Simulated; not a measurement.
# A Sr vacancy in perovskite SrTiO3, 39 atoms, charge −2, part 4 of 4

unnamed code, PAW. Earlier steps stand in the parts before.

## Step 5: HSE06 on the same atoms

File in.yaml:

```yaml
crystal:
  lattice:
    - [7.782821, 0.000000, 0.000000]
    - [0.000000, 7.782821, 0.000000]
    - [0.000000, 0.000000, 7.782821]
  atoms:
    - { symbol: Sr, position: [0.982090, 0.000757, 0.009010] }
    - { symbol: Sr, position: [0.996835, 0.011271, 0.503937] }
    - { symbol: Sr, position: [0.002490, 0.500788, 0.001786] }
    - { symbol: Sr, position: [0.258024, 0.507918, 0.511328] }
    - { symbol: Sr, position: [0.528293, 0.998166, 0.004185] }
    - { symbol: Sr, position: [0.510870, 0.997935, 0.502567] }
    - { symbol: Sr, position: [0.510997, 0.507031, 0.009644] }
    - { symbol: Ti, position: [0.261032, 0.244893, 0.243497] }
    - { symbol: Ti, position: [0.255495, 0.243947, 0.774524] }
    - { symbol: Ti, position: [0.255941, 0.770655, 0.245759] }
    - { symbol: Ti, position: [0.252103, 0.773206, 0.768185] }
    - { symbol: Ti, position: [0.758441, 0.260215, 0.262227] }
    - { symbol: Ti, position: [0.760451, 0.264991, 0.745336] }
    - { symbol: Ti, position: [0.757905, 0.745078, 0.264052] }
    - { symbol: Ti, position: [0.761553, 0.744427, 0.747409] }
    - { symbol: O, position: [0.211513, 0.230518, 0.000330] }
    - { symbol: O, position: [0.264972, 0.214237, 0.487894] }
    - { symbol: O, position: [0.252818, 0.756260, 0.999452] }
    - { symbol: O, position: [0.239868, 0.796542, 0.492190] }
    - { symbol: O, position: [0.766153, 0.245264, 0.992029] }
    - { symbol: O, position: [0.727233, 0.235703, 0.496534] }
    - { symbol: O, position: [0.742447, 0.749433, 0.994551] }
    - { symbol: O, position: [0.754312, 0.759003, 0.498653] }
    - { symbol: O, position: [0.995211, 0.227149, 0.259346] }
    - { symbol: O, position: [0.997965, 0.275081, 0.723754] }
    - { symbol: O, position: [0.000268, 0.762070, 0.235060] }
    - { symbol: O, position: [0.001548, 0.720005, 0.753334] }
    - { symbol: O, position: [0.498155, 0.250875, 0.215966] }
    - { symbol: O, position: [0.490421, 0.213592, 0.769387] }
    - { symbol: O, position: [0.495489, 0.738817, 0.251038] }
    - { symbol: O, position: [0.489048, 0.778197, 0.744651] }
    - { symbol: O, position: [0.265321, 0.999638, 0.221802] }
    - { symbol: O, position: [0.204582, 0.000761, 0.760671] }
    - { symbol: O, position: [0.240126, 0.490194, 0.218743] }
    - { symbol: O, position: [0.269912, 0.489564, 0.797010] }
    - { symbol: O, position: [0.737194, 0.994110, 0.245913] }
    - { symbol: O, position: [0.771850, 0.994897, 0.747915] }
    - { symbol: O, position: [0.759553, 0.497671, 0.233204] }
    - { symbol: O, position: [0.718710, 0.498976, 0.758448] }
  symmetry: { detect: false }
kpoints:
  mp_grid: { grid: [1, 1, 1], shift: [0.25, 0.25, 0.25] }
hamiltonian:
  xc: hse06
total_charge: -2
scf:
  occupations: { method: fermi_dirac, width: 0.01 }
output:
  forces: true
  eigenvalues: true
  populations: true
  charged_corrections: { epsilon: 300 }
  eigenstates: { kpoints: [[0.25, 0.25, 0.25]], e_range: [-6.0, 6.0], localisation: true }
```

Launch:

```sh
> dft run in.yaml --threads 4 --pin off --max-ram 42750MiB --runs-dir r --events-out ev --progress --plain --backend cuda --devices 0, --max-vram 37GiB
```

Output:

```text
Pseudopotentials: kind: paw
Functional definition: HSE06
  parameter a = 0.25
  parameter omega = 0.11/bohr
  exchange = pbe_x - a*pbe_x_sr(omega) + a*exact_x_sr(omega)
  correlation = pbe_c
Crystal: 39 atoms, lattice volume = 471.423 Å³
Basis set: ecut = 420 eV, 9171 PW (Γ), exchange–correlation on 108×108×108 points (8 copies of the dense FFT grid, shifted against one another)
Bands: 195, of which v1, the nominal top of the filled ones, is band 156 counted from 1 (155 counted from 0)
Symmetry: 1 space group operations
k-points: 1
Non-local potential: Sr, projectors of the file, l = 0: 3, l = 1: 2, l = 2: 2
Non-local potential: Ti, projectors of the file, l = 0: 3, l = 1: 2, l = 2: 3, l = 3: 1
Non-local potential: O, projectors of the file, l = 0: 2, l = 1: 2, l = 2: 1
PAW form: soft (Blöchl's): semilocal exchange-correlation on the pseudo side does not see the compensation charge
PAW frozen core: Sr, regenerated for the run's functional, and the local potential with it (the file was generated under x = pbe(κ = 0.804, μ = 0.2195149727645171), c = pbe(β = 0.06672455060314922))
PAW frozen core: Ti, regenerated for the run's functional, and the local potential with it (the file was generated under x = pbe(κ = 0.804, μ = 0.2195149727645171), c = pbe(β = 0.06672455060314922))
PAW frozen core: O, regenerated for the run's functional, and the local potential with it (the file was generated under x = pbe(κ = 0.804, μ = 0.2195149727645171), c = pbe(β = 0.06672455060314922))
PAW one-centre angular grid: Sr, 110 points (default); XC on 64 Gauss nodes
PAW one-centre angular grid: Ti, 590 points (default); XC on 64 Gauss nodes
PAW one-centre angular grid: O, 110 points (default); XC on 96 Gauss nodes
Initial density: superposition of atomic densities (neutral atoms scaled as one to the charged cell's electrons: chi_scale 0, normalization atom), corrected by the library's trained network
Initial wavefunctions: pseudopotential atomic-orbital guess
Functional: x = pbe(κ = 0.804, μ = 0.2195149727645171), c = pbe(β = 0.06672455060314922), warm-up for x = pbe(κ = 0.804, μ = 0.2195149727645171) + 0.25 (exact − pbe) at short range (hse, ω = 0.20786987370883472 Å⁻¹), c = pbe(β = 0.06672455060314922); HSE06 as pw.x's `hse` composes it (authors' and Libxc's form: `xc: wpbeh`)
SCF iter   1: F=—  HF=-58461.041104 eV  |F-HF|=—  |Δ(HF+E_count)|=         —  Δρ=1.23e-2  dr2=8.04e-1  ethr=1.77e-3  ⟨swp⟩=20.0  Hψ=934  notcnv=0
preconditioner: auto → none  [insulator: Δε(μ)=2.774 eV  Ē_g=12.155 eV  σ=0.010 eV  W_gap=1.00  n_scr=122 (ndim 8)  ℏωp=26.2 eV  f_vac=0.047  D(μ)=0.00/eV (n_scr^D=0)]
SCF iter   2: F=—  HF=-58460.928598 eV  |F-HF|=—  |Δ(HF+E_count)|=   1.13e-1  Δρ=1.11e-2  dr2=7.17e-1  ethr=2.58e-4  ⟨swp⟩=8.0  Hψ=617  notcnv=0
SCF iter   3: F=—  HF=-58460.819010 eV  |F-HF|=—  |Δ(HF+E_count)|=   1.10e-1  Δρ=3.98e-3  dr2=8.98e-2  ethr=2.30e-4  ⟨swp⟩=8.0  Hψ=504  notcnv=0  defer=1
iter 4 solved again at ethr=1.71e-6 eV; its pass at ethr=2.88e-5 eV (dr2=5.33e-3 eV) is discarded
SCF iter   4: F=—  HF=-58460.806523 eV  |F-HF|=—  |Δ(HF+E_count)|=   1.25e-2  Δρ=1.10e-3  dr2=5.89e-3  ethr=1.71e-6  ⟨swp⟩=8.0  Hψ=922  notcnv=0  defer=1
SCF iter   5: F=—  HF=-58460.807715 eV  |F-HF|=—  |Δ(HF+E_count)|=   1.19e-3  Δρ=7.88e-4  dr2=3.38e-3  ethr=1.71e-6  ⟨swp⟩=6.0  Hψ=570  notcnv=0
SCF iter   6: F=-58460.807778 eV  HF=-58460.807954 eV  |F-HF|=1.76e-4  |Δ(HF+E_count)|=   2.38e-4  Δρ=2.92e-4  dr2=4.86e-4  ethr=1.08e-6  ⟨swp⟩=6.0  Hψ=491  notcnv=0
SCF 1 stopped early in 6 iterations: F = -58460.807778 eV  dr2 = 4.86e-4
Initial density: handed on by an earlier stage of this run
Initial wavefunctions: those handed on with the density
Functional: x = pbe(κ = 0.804, μ = 0.2195149727645171) + 0.25 (exact − pbe) at short range (hse, ω = 0.20786987370883472 Å⁻¹), c = pbe(β = 0.06672455060314922); HSE06 as pw.x's `hse` composes it (authors' and Libxc's form: `xc: wpbeh`)
Exchange kernel: α = 0.2500, screened, ω = 0.2079 Å⁻¹, Wigner–Seitz truncation, v(0) = 760.8953 eV·Å³, q-mesh 1×1×1, nearest image of the exchange supercell L = 7.78 Å, pair-density grid 40×40×40, without the augmentation charges, whose exchange is taken in its separable form (sized by the pseudopotential files, 54×54×54 at the most)
Frozen-core exchange: fock
SCF iter   1: F=—  HF=-58473.006274 eV  |F-HF|=—  |Δ(HF+E_count)|=         —  Δρ=2.74e-2  dr2=5.25e0  ethr=1.56e-6  ⟨swp⟩=14.0  Hψ=1049  notcnv=0
preconditioner: auto → none  [insulator: Δε(μ)=4.752 eV  Ē_g=14.851 eV  σ=0.010 eV  W_gap=1.00  n_scr=122 (ndim 8)  ℏωp=26.2 eV  f_vac=0.045  D(μ)=0.00/eV (n_scr^D=0)]
SCF iter   2: F=—  HF=-58472.565105 eV  |F-HF|=—  |Δ(HF+E_count)|=   4.41e-1  Δρ=2.98e-2  dr2=4.52e0  ethr=1.56e-6  ⟨swp⟩=11.0  Hψ=1097  notcnv=0
SCF iter   3: F=—  HF=-58471.659743 eV  |F-HF|=—  |Δ(HF+E_count)|=   9.05e-1  Δρ=4.08e-3  dr2=1.00e-1  ethr=1.56e-6  ⟨swp⟩=9.0  Hψ=942  notcnv=0
SCF iter   4: F=—  HF=-58471.858778 eV  |F-HF|=—  |Δ(HF+E_count)|=   1.99e-1  Δρ=2.89e-3  dr2=5.36e-2  ethr=1.56e-6  ⟨swp⟩=6.0  Hψ=764  notcnv=0
SCF iter   5: F=—  HF=-58471.846648 eV  |F-HF|=—  |Δ(HF+E_count)|=   1.21e-2  Δρ=1.03e-3  dr2=4.81e-3  ethr=1.56e-6  ⟨swp⟩=6.0  Hψ=718  notcnv=0
SCF iter   6: F=—  HF=-58471.848410 eV  |F-HF|=—  |Δ(HF+E_count)|=   1.76e-3  Δρ=7.17e-4  dr2=1.55e-3  ethr=1.47e-6  ⟨swp⟩=6.0  Hψ=559  notcnv=0
SCF iter   7: F=—  HF=-58471.848049 eV  |F-HF|=—  |Δ(HF+E_count)|=   3.61e-4  Δρ=2.23e-4  dr2=2.11e-4  ethr=4.84e-7  ⟨swp⟩=4.0  Hψ=433  notcnv=0
SCF iter   8: F=-58471.848013 eV  HF=-58471.848020 eV  |F-HF|=6.93e-6  |Δ(HF+E_count)|=   2.91e-5  Δρ=4.86e-5  dr2=4.92e-5  ethr=5.47e-8  ⟨swp⟩=3.0  Hψ=417  notcnv=0
SCF 2 stopped early in 8 iterations: F = -58471.848013 eV  dr2 = 4.92e-5
  Residual-converged pass: ⟨swp⟩=5.0  Hψ=616  notcnv=0  max |occ|·‖R‖ = 5.8e-6 eV (tolerance 6.7e-6 eV)  dr2=4.94e-5  dr2_onsite=9.57e-7  max |Δocc| = 0.0e0
hybrid outer 1: dexx = +2.302e-1 eV, tail = 4.11e-4 eV
SCF iter   1: F=—  HF=-58471.843411 eV  |F-HF|=—  |Δ(HF+E_count)|=         —  Δρ=1.57e-4  dr2=1.47e-4  ethr=6.58e-7  ⟨swp⟩=9.0  Hψ=474  notcnv=0
preconditioner: auto → none  [insulator: Δε(μ)=4.029 eV  Ē_g=14.199 eV  σ=0.010 eV  W_gap=1.00  n_scr=122 (ndim 8)  ℏωp=26.2 eV  f_vac=0.046  D(μ)=0.00/eV (n_scr^D=0)]
SCF iter   2: F=—  HF=-58471.843383 eV  |F-HF|=—  |Δ(HF+E_count)|=   2.72e-5  Δρ=5.27e-5  dr2=1.24e-5  ethr=4.38e-8  ⟨swp⟩=3.0  Hψ=409  notcnv=0
SCF iter   3: F=—  HF=-58471.843389 eV  |F-HF|=—  |Δ(HF+E_count)|=   5.57e-6  Δρ=2.89e-5  dr2=4.16e-6  ethr=3.45e-9  ⟨swp⟩=7.0  Hψ=465  notcnv=0  defer=1
SCF iter   4: F=—  HF=-58471.843388 eV  |F-HF|=—  |Δ(HF+E_count)|=   7.01e-7  Δρ=1.03e-5  dr2=5.61e-7  ethr=1.12e-9  ⟨swp⟩=3.0  Hψ=412  notcnv=0
SCF iter   5: F=—  HF=-58471.843389 eV  |F-HF|=—  |Δ(HF+E_count)|=   6.53e-7  Δρ=1.18e-5  dr2=7.90e-7  ethr=1.40e-10  ⟨swp⟩=6.0  Hψ=591  notcnv=0  defer=3
SCF iter   6: F=-58471.843389 eV  HF=-58471.843389 eV  |F-HF|=1.31e-8  |Δ(HF+E_count)|=   1.59e-7  Δρ=1.72e-6  dr2=1.74e-8  ethr=1.40e-10  ⟨swp⟩=3.0  Hψ=423  notcnv=0
SCF 3 converged in 6 iterations: F = -58471.843389 eV  dr2 = 1.74e-8
  Residual-converged pass: ⟨swp⟩=4.0  Hψ=519  notcnv=0  max |occ|·‖R‖ = 1.4e-6 eV (tolerance 2.0e-6 eV)  dr2=1.79e-8  dr2_onsite=1.21e-9  max |Δocc| = 0.0e0
[... from here the SCF cycle lines were not kept, up to the last twenty ...]
hybrid outer 2: dexx = +8.844e-6 eV, tail = 9.32e-8 eV, Δε = 6.59e-3 eV (about 1.19e-4 eV left of the loop's levels), ΔF = 2.08e-2 eV/Å (tail 1.80e-3)
SCF iter   1: F=—  HF=-58471.843389 eV  |F-HF|=—  |Δ(HF+E_count)|=         —  Δρ=2.50e-6  dr2=2.95e-8  ethr=1.49e-10  ⟨swp⟩=12.0  Hψ=539  notcnv=0
preconditioner: auto → none  [insulator: Δε(μ)=4.030 eV  Ē_g=14.198 eV  σ=0.010 eV  W_gap=1.00  n_scr=122 (ndim 8)  ℏωp=26.2 eV  f_vac=0.046  D(μ)=0.00/eV (n_scr^D=0)]
SCF iter   2: F=—  HF=-58471.843389 eV  |F-HF|=—  |Δ(HF+E_count)|=   6.40e-9  Δρ=1.40e-6  dr2=1.14e-8  ethr=9.05e-12  ⟨swp⟩=4.0  Hψ=430  notcnv=0
SCF iter   3: F=-58471.843389 eV  HF=-58471.843389 eV  |F-HF|=9.39e-10  |Δ(HF+E_count)|=   2.18e-9  Δρ=5.94e-7  dr2=1.75e-9  ethr=4.64e-12 (applied; sched 3.25e-12)  ⟨swp⟩=3.0  Hψ=399  notcnv=0
SCF 4 converged in 3 iterations: F = -58471.843389 eV  dr2 = 1.75e-9
  Residual-converged pass: ⟨swp⟩=3.0  Hψ=401  notcnv=0  max |occ|·‖R‖ = 1.1e-6 eV (tolerance 1.5e-6 eV)  dr2=1.80e-9  dr2_onsite=2.06e-10  max |Δocc| = 0.0e0
hybrid outer 3: dexx = +3.952e-9 eV, tail = 3.93e-9 eV, Δε = 5.60e-5 eV (about 1.31e-5 eV left of the loop's levels), ΔF = 1.64e-4 eV/Å (tail 2.86e-4)
NSCF: frozen V_eff on 1 k-points
hybrid SCF converged: 3 outer / 17 inner (+6 warm-up), last move |dexx| = 3.95e-9 eV, tail = 3.93e-9 eV
Stability not checked: this state was not tested for a lower state beside it, because the functional holds exact exchange (a hybrid, or Hartree-Fock), whose exchange loop this test does not read (fock_operator; see scf.lower_state_search)
Free energy (F): -58471.843389 eV
Harris-Foulkes:  -58471.843389 eV  (|F-HF|=9.39e-10)
Internal energy: -58471.843389 eV  (E = F + TS)
E sigma→0 (E₀):  -58471.843389 eV
Fermi energy:    10.065262 eV
--- Per-component energies (eV) ---
  E_band       = -2456.475988
  E_kinetic    = 8219.783832
  E_local      = -20279.194978  (includes V_loc(G=0)·N_el)
  E_nonlocal   = 2542.545471
  E_hartree    = 7307.598747
  E_xc         = -3066.534547
  E_vxc        = -3544.516213  (∫ρ·V_xc dr)
  E_exx        = -956.601154  (= α·E_x^exact, valence–valence)
  E_paw        = -30830.361274  (= ΣΔE_a)
  E_vpaw       = -2097.149466  (= ΣTr[D̂ρ^β])
  E_aug_tail   = 0.059288  (compensation charges beyond the density's cutoff)
  E_ewald      = -21404.519326
  E_core_change = -4.619447  (= ΣΔE_core)
  E_smearing   = -0.000000  (= −TS)
  E_closure    = 0.000000  (closes the sum)
  E_deformation_potential = -39.363806  (in the stress; not in F)
  Σ components = -58471.843389   (vs F -58471.843389, Δ=0.00e0)
--- Forces (eV/Å), atoms counted from 1 ---
  atom   1  Sr     0.00485190    -0.00175383    -0.01186634
  atom   2  Sr    -0.00395157    -0.02091347    -0.01588648
  atom   3  Sr    -0.01601296    -0.00618125     0.00838682
  atom   4  Sr     0.00369867    -0.04484924    -0.03196168
  atom   5  Sr    -0.01264057     0.00018588    -0.01385542
  atom   6  Sr    -0.00816421     0.01107415    -0.00533502
  atom   7  Sr    -0.00625686    -0.00670678    -0.02604646
  atom   8  Ti     0.01232002    -0.08152098    -0.06447220
  atom   9  Ti     0.03541888    -0.08548582     0.15869146
  atom  10  Ti     0.03466518     0.16456201    -0.11071378
  atom  11  Ti     0.04627143     0.14143127     0.15217587
  atom  12  Ti     0.05865458     0.08038836     0.09114816
  atom  13  Ti     0.06094012     0.12885115    -0.04721245
  atom  14  Ti     0.02672087    -0.06514030     0.13526979
  atom  15  Ti     0.04520023    -0.07143560    -0.07765396
  atom  16  O      0.16545636     0.05326749    -0.15313700
  atom  17  O      0.01517616     0.14070498    -0.10336901
  atom  18  O     -0.00348611     0.09619182    -0.11306401
  atom  19  O      0.05626667    -0.10010122    -0.08570582
  atom  20  O      0.00549547     0.04214328    -0.08358476
  atom  21  O      0.08026757     0.06306734    -0.07585598
  atom  22  O      0.06013064     0.00934754    -0.08572894
  atom  23  O      0.01806173    -0.00648282    -0.11342071
  atom  24  O     -0.10212893     0.08464984     0.01787054
  atom  25  O     -0.12158411    -0.00458098     0.06506679
  atom  26  O     -0.02629179    -0.00120920     0.07694528
  atom  27  O     -0.07017745     0.08027529     0.00128963
  atom  28  O     -0.16754911     0.01649617     0.09105378
  atom  29  O     -0.21925493     0.08822997     0.01760785
  atom  30  O     -0.13399856     0.04820976     0.02547283
  atom  31  O     -0.20652363    -0.03087986     0.05446105
  atom  32  O     -0.00513940    -0.14704492     0.08382625
  atom  33  O      0.15371790    -0.13446141     0.07017472
  atom  34  O      0.05349542    -0.07607705     0.13169362
  atom  35  O      0.00348182    -0.10623703    -0.09540306
  atom  36  O      0.05104031    -0.05344016     0.03523874
  atom  37  O     -0.00390015    -0.07689351     0.02372779
  atom  38  O      0.01410877    -0.04402239     0.08095774
  atom  39  O      0.10165328    -0.08369446    -0.00682563
  max |Σ_I F_I| component: 4.00e-5 eV/Å
--- Charged-cell corrections in eV (Makov–Payne, q = -2.000 e, ε = 300.000) ---
  F (periodic)     = -58471.843389  (uncorrected; the corrections below are reported, never added to it)
  E_corr1          = +0.034997  (monopole, q²α_M/2εL)
  F Makov-Payne    = -58471.808392  (F + E_corr1; no measured alignment; for a localised charge, not one spread in a band: unchecked)
--- Band table (eV) ---
  k-point 0: bands = ["-52.4081", "-52.3880", "-52.3608", "-52.3507", "-52.3355", "-52.3114", "-52.2351", "-52.2150", "-27.2745", "-27.2232", "-27.1839", "-27.1527", "-27.1197", "-27.0949", "-27.0683", "-27.0605", "-27.0547", "-27.0521", "-27.0296", "-27.0254", "-27.0092", "-27.0022", "-27.0002", "-26.9892", "-26.9649", "-26.9544", "-26.9375", "-26.9106", "-26.8989", "-26.8906", "-26.8710", "-26.8424", "-26.3782", "-26.0861", "-26.0705", "-26.0388", "-26.0317", "-26.0096", "-25.9782", "-11.2504", "-11.1001", "-10.9190", "-10.6904", "-10.5744", "-10.5261", "-10.4169", "-10.2918", "-10.1880", "-10.1397", "-10.0598", "-9.9220", "-9.8600", "-9.8070", "-9.7636", "-9.7179", "-9.6790", "-9.6294", "-9.5858", "-9.5589", "-9.5106", "-9.4841", "-9.4314", "-9.3862", "-7.3262", "-7.1429", "-7.1258", "-6.9182", "-6.8874", "-6.8746", "-6.8444", "-6.8137", "-6.8051", "-6.7649", "-6.7422", "-6.6993", "-6.6524", "-6.6085", "-6.5694", "-6.5276", "-6.4588", "-6.4364", "-6.3926", "-6.1339", "-6.0854", "3.1017", "3.2820", "3.3642", "3.5003", "3.5573", "3.6229", "3.6593", "3.6916", "3.7517", "3.8221", "3.9341", "3.9706", "4.0091", "4.1134", "4.1277", "4.1520", "4.1842", "4.2380", "4.3092", "4.5004", "4.5641", "4.6318", "4.7320", "4.7978", "4.8811", "4.9238", "4.9365", "4.9811", "5.0364", "5.1224", "5.1634", "5.2081", "5.2457", "5.3101", "5.4121", "5.4795", "5.5682", "5.6272", "5.6736", "5.8584", "5.9128", "6.0718", "6.0914", "6.2304", "6.2880", "6.3960", "6.5028", "6.5846", "6.6867", "6.7156", "6.7360", "6.7747", "6.8439", "6.8912", "6.9537", "6.9884", "7.0076", "7.0554", "7.0751", "7.1422", "7.1682", "7.2144", "7.2354", "7.2789", "7.4121", "7.4335", "7.6784", "7.7726", "7.8502", "7.8716", "7.9131", "8.0504", "12.0802", "12.4596", "12.5666", "12.6514", "12.7005", "12.7693", "13.1455", "13.2357", "13.3753", "13.4639", "13.5042", "13.5374", "13.5959", "13.6090", "13.6606", "13.7237", "13.8026", "13.8433", "13.8956", "14.0024", "14.1081", "14.2041", "14.2870", "14.3114", "14.9841", "15.0461", "15.0995", "15.1958", "15.2551", "15.3486", "15.6883", "15.7460", "15.8000", "16.4943", "16.5504", "16.6258", "16.7738", "16.8048", "16.9744"]
--- Löwdin populations: 39 sites ---
  site symbol       q [e]
     0     Sr      8.2673
     1     Sr      8.2677
     2     Sr      8.2678
     3     Sr      8.2020
     4     Sr      8.2678
     5     Sr      8.2696
     6     Sr      8.2688
     7     Ti     10.6715
     8     Ti     10.6895
     9     Ti     10.6942
    10     Ti     10.7116
    11     Ti     10.6257
    12     Ti     10.6245
    13     Ti     10.6225
    14     Ti     10.6178
    15      O      6.8316
    16      O      7.0470
    17      O      6.8334
    18      O      7.0547
    19      O      7.0077
    20      O      6.8719
    21      O      7.0158
    22      O      6.8321
    23      O      6.9343
    24      O      6.8998
    25      O      6.9348
    26      O      6.9006
    27      O      6.9285
    28      O      6.9348
    29      O      6.9309
    30      O      6.9381
    31      O      6.8206
    32      O      6.8504
    33      O      7.0506
    34      O      7.0607
    35      O      7.0226
    36      O      7.0205
    37      O      6.8709
    38      O      6.8474
  spilling = 0.007988 (of n_electrons = 312.000000)
```

Wall time 11 s (1 × NVIDIA H100 80GB HBM3 with 4 threads of AMD EPYC 7R13, shared host); peak host memory 1.8 GiB.

Spacing of the frontier levels at the single k point (¼, ¼, ¼): 4.03 eV (8.050 to 12.080 eV). This point lies off Γ, so the spacing can exceed the gap by much.

Frontier states and how far they spread:

```csv
level (eV),spin,filling,atoms sharing it,main element,its share,largest atom
-0.37,both,2.00,13.6,O,0.94,O35 (0.13)
-0.28,both,2.00,20.9,O,0.96,–
-0.20,both,2.00,20.1,O,0.96,–
-0.18,both,2.00,20.7,O,0.96,–
-0.14,both,2.00,20.5,O,0.96,–
0.00,both,2.00,10.6,O,0.97,O37 (0.13)
4.03,both,0.00,7.9,Ti,0.69,Ti11 (0.21)
4.41,both,0.00,9.7,Ti,0.75,Ti10 (0.19)
```

## Step 6: Results

This closing draws on all 4 parts.

```
                   level        time  top filled to lowest empty (eV)
      PBEsol, relaxation  10 s (GPU)                             2.88
                   HSE06  11 s (GPU)                             4.46
HSE06, at the band's top  11 s (GPU)                             4.03
```

```
                   quantity                              value
                 relaxation  10 recorded steps, 0.99 eV gained
              largest shift                       0.25 Å (O29)
barrier forwards, backwards                      3.98, 3.98 eV
                       jump                       Sr by 3.89 Å
            band iterations                                 24
    top less start by HSE06                            4.31 eV
```

The relaxation lowers the energy by 0.99 eV; the largest shift is 0.25 Å (O29). Part of this undoes the random shake of the start. The PBEsol barrier is 3.98 eV forwards and 3.98 eV back, about 154 times kT at 300 K, without charge corrections. The cell's size and k points aren't converged for it. The program's check left the order of the top open. On the same two geometries HSE06 gives 4.31 eV. At the same k points, PBEsol gives a spacing 1.59 eV smaller than the 4.46 eV of HSE06. In a defect cell this spacing can involve defect levels, so it need not be the gap.
